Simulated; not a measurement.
# ZnPd: the cost of one run

Method: DFT r2SCAN, scalar-relativistic, plane waves, PAW.

2 further runs of the same task are left out: 2 set aside as unsound or not needed.

## Step 1: Starting point

Symmetry: Pm-3m, No. 221, cubic system. The conventional cell has a = 2.850 Å, b = 2.850 Å, c = 2.850 Å, α = 90.00°, β = 90.00°, γ = 90.00°. Zn (site symmetry m-3m) has 8 Ni at 2.47 Å as nearest neighbours. Ni (site symmetry m-3m) is surrounded by 8 Zn at 2.47 Å.

Coordinates:

```
CELL_PARAMETERS angstrom
2.84981 0.00000 0.00000
0.00000 2.84981 0.00000
0.00000 0.00000 2.84981
ATOMIC_POSITIONS crystal
Zn 0.50000 0.50000 0.50000
Ni 0.00000 0.00000 0.00000
```

This cell was relaxed beforehand with the same method: volume 11.57 Å³/atom, gap on the mesh none (metal), site moments up to 0.2 μB.

## Step 2: Ni → Pd: the starting cell

The start of ZnPd: fractional positions of relaxed ZnNi, cell scaled by 1.040, a guess from tabulated radii.

## Step 3: Quick check of gap, pressure and forces (ZnPd)

File input.yaml:

```yaml
crystal:
  lattice:
    - [2.9647673549, 0.0, 0.0]
    - [0.0, 2.9647673549, 0.0]
    - [0.0, 0.0, 2.9647673549]
  atoms:
    - { symbol: Zn, position: [0.5, 0.5, 0.5] }
    - { symbol: Pd, position: [0.0, 0.0, 0.0] }
basis:
  ecutwfc: 500
kpoints:
  mp_grid: { grid: [6, 6, 6] }
hamiltonian:
  xc: r2scan
scf:
  occupations: { method: gaussian, width: 0.1 }
output:
  forces: true
  stress: true
  eigenvalues: true
```

The run is started by

```bash
$ dft run input.yaml --threads 1 --pin off --max-ram 2560MiB --backend cpu --events-out ev --progress --plain --runs-dir out
```

What time and memory should one allow on 1 thread of Intel Xeon 6975P-C (Granite Rapids), shared host?

About 1.2 s, with a peak of 0.38 GiB.
